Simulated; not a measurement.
# Ytterbium, simple cubic under RPBE: from relaxation to bulk modulus

The plan for ytterbium in the simple cubic structure: relax it, solve it on a dense k-mesh, then scale the cell to 7 volumes from 88 to 112 % of the relaxed one and try a fit of the equation of state. Spin polarisation is left out. The k-meshes are 9×9×9 for the relaxation; 15×15×15 for the dense run; 10×10×10 for the volumes.

Program: an electronic-structure code. Level of theory: DFT RPBE, plane waves (420 eV) with PAW, scalar-relativistic; PAW files made under PBE, frozen cores solved again for the functional. These are calculated values, not measurements.

## Step 1: The starting structure

Symmetry: Pm-3m, No. 221, cubic system. The conventional cell has a = 3.546 Å, b = 3.546 Å, c = 3.546 Å, α = 90.00°, β = 90.00°, γ = 90.00°. Yb (site symmetry m-3m) is surrounded by 6 Yb at 3.55 Å.

Coordinates:

```
Yb
1.0
     3.54590    0.00000    0.00000
     0.00000    3.54590    0.00000
     0.00000    0.00000    3.54590
Yb
1
Direct
  0.00000 0.00000 0.00000
```

## Step 2: Geometry optimisation

input.yaml

```yaml
crystal:
  lattice:
    - [3.5458978789, 0.0, 0.0]
    - [0.0, 3.5458978789, 0.0]
    - [0.0, 0.0, 3.5458978789]
  atoms:
    - { symbol: Yb, position: [0.0, 0.0, 0.0] }
hamiltonian:
  xc: rpbe
  pseudopotentials:
    kind: paw
    paw:
      Yb: "pseudopotentials/Yb.paw"
basis:
  ecutwfc: 420
  fft_grid_basis: typed
kpoints:
  mp_grid: { grid: [9, 9, 9], shift: [0, 0, 0] }
magnetization:
  spin_polarized: false
scf:
  occupations: { method: fermi_dirac, width: 0.1 }
relax:
  max_steps: 60
  f_tol: 0.01
  cell: {}
```

What it wrote, shortened:

```text
Warning: RAYON_NUM_THREADS=2 ignored (pool sized by the plan → 2); use --threads N
[...]
Pseudopotentials: kind: paw
Pseudopotential: Yb, paw, valence charge 24, recommended cutoff 420 eV (normal), <dir>
Functional definition: RPBE
[...]
Crystal: 1 atoms, lattice volume = 44.584 Å³
Basis set: ecut = 420 eV, 895 PW (Γ), exchange–correlation on 48×48×48 points (8 copies of the dense FFT grid, shifted against one another)
Bands: 16, of which v1, the nominal top of the filled ones, is band 12 counted from 1 (11 counted from 0)
Symmetry: 48 space group operations
Space group: Pm-3m (ITA 221), of the structure as read, at distance tolerance 3.5e-5 Å
k-points: 35 of 729
[...]
SCF iter   1: F=—  HF=-13806.755553 eV  |F-HF|=—  |Δ(HF+E_count)|=         —  Δρ=1.48e-2  dr2=8.49e-2  ethr=1.77e-3  ⟨swp⟩=5.4  Hψ=2729  notcnv=0
[...]
relax step   1: F+E_penalty+E_count = -13806.72975758 eV  Δ(F+E_penalty+E_count) = +0.000e0 eV  max|allowed force component| = 0.000e0 eV/Å  Δτ_max = 0.0000 Å  P = -0.207 GPa  Ω = 44.584 Å³  (8 SCF iters, dr2 threshold 1.00e-7 eV, accepted)
[...]
relax step   3: F+E_penalty+E_count = -13806.73073284 eV  Δ(F+E_penalty+E_count) = -5.887e-4 eV  max|allowed force component| = 0.000e0 eV/Å  Δτ_max = 0.0000 Å  P = +0.006 GPa  Ω = 43.530 Å³  energy of the carried Pulay correction = +2.997e-4 eV  (6 SCF iters, dr2 threshold 5.94e-8 eV, accepted)
[...]
relax step   4: F+E_penalty+E_count = -13806.73045168 eV  Δ(F+E_penalty+E_count) = +2.812e-4 eV  max|allowed force component| = 0.000e0 eV/Å  Δτ_max = 0.0000 Å  P = -0.001 GPa  Ω = 43.530 Å³  stress off target by 5.91e-4 GPa  SCF on the basis re-selected at this cell (its energy is not [...]
SCF converged after 6 iterations
Free energy (F): -13806.730452 eV
[...]
E sigma→0 (E₀):  -13806.683910 eV
Entropy (-TS):   -0.093084 eV (-93.084 meV/atom)
Fermi energy:    8.425564 eV
[...]
--- Forces (eV/Å), atoms counted from 1 ---
  atom   1  Yb    -0.00000000     0.00000000     0.00000000
[...]
--- Stress (GPa, compression-positive) ---
       -0.000591       0.000000       0.000000
        0.000000      -0.000591      -0.000000
        0.000000      -0.000000      -0.000591
  P = ⅓ Tr σ = -0.0006 GPa (-0.006 kbar)
--- Relaxed structure (3 steps of the walk, 3 accepted, 1 SCFs on fresh bases) ---
  F+E_penalty+E_count = -13806.73045168 eV   max|allowed force component| = 0.000e0 eV/Å   (the final SCF, on the basis selected at the relaxed cell)
  cell:  # Å, volume = 43.5299 Å³
    - [3.517729986883314, 1.6209910365259234e-33, 3.209883240645393e-35]
    - [1.6209910365259234e-33, 3.517729986883314, -5.135813185032629e-34]
    - [4.81482486096809e-34, -5.135813185032629e-34, 3.517729986883314]
  atoms:
    - { symbol: Yb, position: [0.0, 0.0, 0.0] }
```

Run time: 2 s. Hardware: 2 threads of an x86-64 CPU, shared host; peak memory 0.44 GiB.

Relaxation path:

| step | energy change (meV/atom) | largest force (eV/Å) | pressure (GPa) | volume (Å³/atom) |
| --- | --- | --- | --- | --- |
| 1 | 0.00 | 0.0000 | -0.21 | 44.584 |
| 2 | -0.39 | 0.0000 | -0.15 | 44.310 |
| 3 | -0.98 | 0.0000 | 0.01 | 43.530 |
| 4 | -0.69 | 0.0000 | 0.00 | 43.530 |

Steps that repeat a cell are solved on a basis chosen anew, so their changes of energy are no gain of the relaxation.

Changes in the cell that was computed:

|  | before | after | change |
| --- | --- | --- | --- |
| a (Å) | 3.546 | 3.518 | -0.8 % |
| b (Å) | 3.546 | 3.518 | -0.8 % |
| c (Å) | 3.546 | 3.518 | -0.8 % |
| volume (Å³/atom) | 44.584 | 43.530 | -2.4 % |
| shortest distance (Å) | 3.546 | 3.518 | -0.8 % |
| space group (spins left aside) | Pm-3m | Pm-3m | same |

## Step 3: The energy on a finer k-mesh

input.yaml

```yaml
crystal:
  lattice:
    - [3.5177299869, 0.0, 0.0]
    - [0.0, 3.5177299869, 0.0]
    - [0.0, 0.0, 3.5177299869]
  atoms:
    - { symbol: Yb, position: [0.0, 0.0, 0.0] }
hamiltonian:
  xc: rpbe
  pseudopotentials:
    kind: paw
    paw:
      Yb: "pseudopotentials/Yb.paw"
basis:
  ecutwfc: 420
  fft_grid_basis: typed
kpoints:
  mp_grid: { grid: [15, 15, 15], shift: [0, 0, 0] }
magnetization:
  spin_polarized: false
scf:
  occupations: { method: fermi_dirac, width: 0.1 }
```

What it wrote, shortened:

```text
Warning: RAYON_NUM_THREADS=2 ignored (pool sized by the plan → 2); use --threads N
[...]
Pseudopotentials: kind: paw
Pseudopotential: Yb, paw, valence charge 24, recommended cutoff 420 eV (normal), <dir>
Functional definition: RPBE
[...]
Crystal: 1 atoms, lattice volume = 43.530 Å³
Basis set: ecut = 420 eV, 847 PW (Γ)
Bands: 16, of which v1, the nominal top of the filled ones, is band 12 counted from 1 (11 counted from 0)
Symmetry: 48 space group operations
Space group: Pm-3m (ITA 221), of the structure as read, at distance tolerance 3.5e-5 Å
k-points: 120 of 3375
[...]
SCF iter   1: F=—  HF=-13806.761908 eV  |F-HF|=—  |Δ(HF+E_count)|=         —  Δρ=1.51e-2  dr2=8.63e-2  ethr=1.77e-3  ⟨swp⟩=5.4  Hψ=9327  notcnv=0
[...]
SCF iter   8: F=-13806.736326 eV  HF=-13806.736326 eV  |F-HF|=5.52e-9  |Δ(HF+E_count)|=   1.31e-8  Δρ=4.92e-6  dr2=9.70e-9  ethr=4.17e-10  ⟨swp⟩=3.6  Hψ=5260  notcnv=0
[...]
SCF converged after 8 iterations
Free energy (F): -13806.736326 eV
[...]
E sigma→0 (E₀):  -13806.693212 eV
Entropy (-TS):   -0.086229 eV (-86.229 meV/atom)
Fermi energy:    8.424863 eV
[...]
```

It took 1.2 s on 2 threads of an x86-64 CPU, shared host; peak memory 0.47 GiB.

## Step 4: Equation of state: 88 %

input.yaml

```yaml
crystal:
  lattice:
    - [3.3709842622, 0.0, 0.0]
    - [0.0, 3.3709842622, 0.0]
    - [0.0, 0.0, 3.3709842622]
  atoms:
    - { symbol: Yb, position: [0.0, 0.0, 0.0] }
hamiltonian:
  xc: rpbe
  pseudopotentials:
    kind: paw
    paw:
      Yb: "pseudopotentials/Yb.paw"
basis:
  ecutwfc: 420
  fft_grid_basis: typed
kpoints:
  mp_grid: { grid: [10, 10, 10], shift: [0, 0, 0] }
magnetization:
  spin_polarized: false
scf:
  occupations: { method: fermi_dirac, width: 0.1 }
  lower_state_search: "off"
output:
  stress: true
```

What it wrote, shortened:

```text
Warning: RAYON_NUM_THREADS=2 ignored (pool sized by the plan → 2); use --threads N
[...]
Pseudopotentials: kind: paw
Pseudopotential: Yb, paw, valence charge 24, recommended cutoff 420 eV (normal), <dir>
Functional definition: RPBE
[...]
Crystal: 1 atoms, lattice volume = 38.306 Å³
Basis set: ecut = 420 eV, 739 PW (Γ)
Bands: 16, of which v1, the nominal top of the filled ones, is band 12 counted from 1 (11 counted from 0)
Symmetry: 48 space group operations
Space group: Pm-3m (ITA 221), of the structure as read, at distance tolerance 3.4e-5 Å
k-points: 56 of 1000
[...]
SCF iter   1: F=—  HF=-13806.740521 eV  |F-HF|=—  |Δ(HF+E_count)|=         —  Δρ=1.62e-2  dr2=8.69e-2  ethr=1.77e-3  ⟨swp⟩=5.7  Hψ=4309  notcnv=0
[...]
SCF iter   7: F=-13806.718437 eV  HF=-13806.718437 eV  |F-HF|=1.47e-9  |Δ(HF+E_count)|=   4.86e-8  Δρ=2.15e-6  dr2=1.65e-9  ethr=4.17e-10  ⟨swp⟩=5.5  Hψ=3894  notcnv=0
[...]
SCF converged after 7 iterations
Free energy (F): -13806.718437 eV
[...]
E sigma→0 (E₀):  -13806.680108 eV
Entropy (-TS):   -0.076657 eV (-76.657 meV/atom)
Fermi energy:    9.828565 eV
[...]
--- Stress (GPa, compression-positive) ---
        1.484975      -0.000000       0.000000
        0.000000       1.484975       0.000000
        0.000000       0.000000       1.484975
  P = ⅓ Tr σ = 1.4850 GPa (14.850 kbar)
```

Wall time 0.75 s (2 threads of an x86-64 CPU, shared host); peak memory 0.44 GiB.

## Step 5: Equation of state: 92 %

input.yaml: that of step 4 with these lines changed.

```diff
@@ -2,5 +2,5 @@
   lattice:
-    - [3.3709842622, 0.0, 0.0]
-    - [0.0, 3.3709842622, 0.0]
-    - [0.0, 0.0, 3.3709842622]
+    - [3.4213048789, 0.0, 0.0]
+    - [0.0, 3.4213048789, 0.0]
+    - [0.0, 0.0, 3.4213048789]
   atoms:
```

What it wrote, shortened:

```text
Warning: RAYON_NUM_THREADS=2 ignored (pool sized by the plan → 2); use --threads N
[...]
Pseudopotentials: kind: paw
Pseudopotential: Yb, paw, valence charge 24, recommended cutoff 420 eV (normal), <dir>
Functional definition: RPBE
[...]
Crystal: 1 atoms, lattice volume = 40.047 Å³
Basis set: ecut = 420 eV, 751 PW (Γ)
Bands: 16, of which v1, the nominal top of the filled ones, is band 12 counted from 1 (11 counted from 0)
Symmetry: 48 space group operations
Space group: Pm-3m (ITA 221), of the structure as read, at distance tolerance 3.4e-5 Å
k-points: 56 of 1000
[...]
SCF iter   1: F=—  HF=-13806.755218 eV  |F-HF|=—  |Δ(HF+E_count)|=         —  Δρ=1.62e-2  dr2=9.16e-2  ethr=1.77e-3  ⟨swp⟩=5.3  Hψ=4358  notcnv=0
[...]
SCF iter   7: F=-13806.731173 eV  HF=-13806.731173 eV  |F-HF|=6.15e-8  |Δ(HF+E_count)|=   2.17e-7  Δρ=1.36e-5  dr2=6.92e-8  ethr=4.17e-10  ⟨swp⟩=4.9  Hψ=4563  notcnv=0
[...]
SCF converged after 7 iterations
Free energy (F): -13806.731173 eV
[...]
E sigma→0 (E₀):  -13806.691956 eV
Entropy (-TS):   -0.078433 eV (-78.433 meV/atom)
Fermi energy:    9.323772 eV
[...]
--- Stress (GPa, compression-positive) ---
        0.877934       0.000000       0.000000
       -0.000000       0.877934       0.000000
        0.000000       0.000000       0.877934
  P = ⅓ Tr σ = 0.8779 GPa (8.779 kbar)
```

It took 0.79 s on 2 threads of an x86-64 CPU, shared host; peak memory 0.43 GiB.

## Step 6: Equation of state: 96 %

input.yaml: that of step 5 with these lines changed.

```diff
@@ -2,5 +2,5 @@
   lattice:
-    - [3.4213048789, 0.0, 0.0]
-    - [0.0, 3.4213048789, 0.0]
-    - [0.0, 0.0, 3.4213048789]
+    - [3.4701872672, 0.0, 0.0]
+    - [0.0, 3.4701872672, 0.0]
+    - [0.0, 0.0, 3.4701872672]
   atoms:
```

What it wrote, shortened:

```text
Warning: RAYON_NUM_THREADS=2 ignored (pool sized by the plan → 2); use --threads N
[...]
Pseudopotentials: kind: paw
Pseudopotential: Yb, paw, valence charge 24, recommended cutoff 420 eV (normal), <dir>
Functional definition: RPBE
[...]
Crystal: 1 atoms, lattice volume = 41.789 Å³
Basis set: ecut = 420 eV, 799 PW (Γ)
Bands: 16, of which v1, the nominal top of the filled ones, is band 12 counted from 1 (11 counted from 0)
Symmetry: 48 space group operations
Space group: Pm-3m (ITA 221), of the structure as read, at distance tolerance 3.5e-5 Å
k-points: 56 of 1000
[...]
SCF iter   1: F=—  HF=-13806.763250 eV  |F-HF|=—  |Δ(HF+E_count)|=         —  Δρ=1.60e-2  dr2=9.21e-2  ethr=1.77e-3  ⟨swp⟩=5.1  Hψ=4322  notcnv=0
[...]
SCF iter   8: F=-13806.737848 eV  HF=-13806.737848 eV  |F-HF|=2.92e-9  |Δ(HF+E_count)|=   1.31e-8  Δρ=3.87e-6  dr2=5.76e-9  ethr=4.17e-10  ⟨swp⟩=5.2  Hψ=3615  notcnv=0
[...]
SCF converged after 8 iterations
Free energy (F): -13806.737848 eV
[...]
E sigma→0 (E₀):  -13806.698019 eV
Entropy (-TS):   -0.079659 eV (-79.659 meV/atom)
Fermi energy:    8.862262 eV
[...]
--- Stress (GPa, compression-positive) ---
        0.366635       0.000000       0.000000
        0.000000       0.366635       0.000000
        0.000000       0.000000       0.366635
  P = ⅓ Tr σ = 0.3666 GPa (3.666 kbar)
```

Run time: 0.74 s. Hardware: 2 threads of an x86-64 CPU, shared host; peak memory 0.42 GiB.

(Part 1 of 2 ends here.)
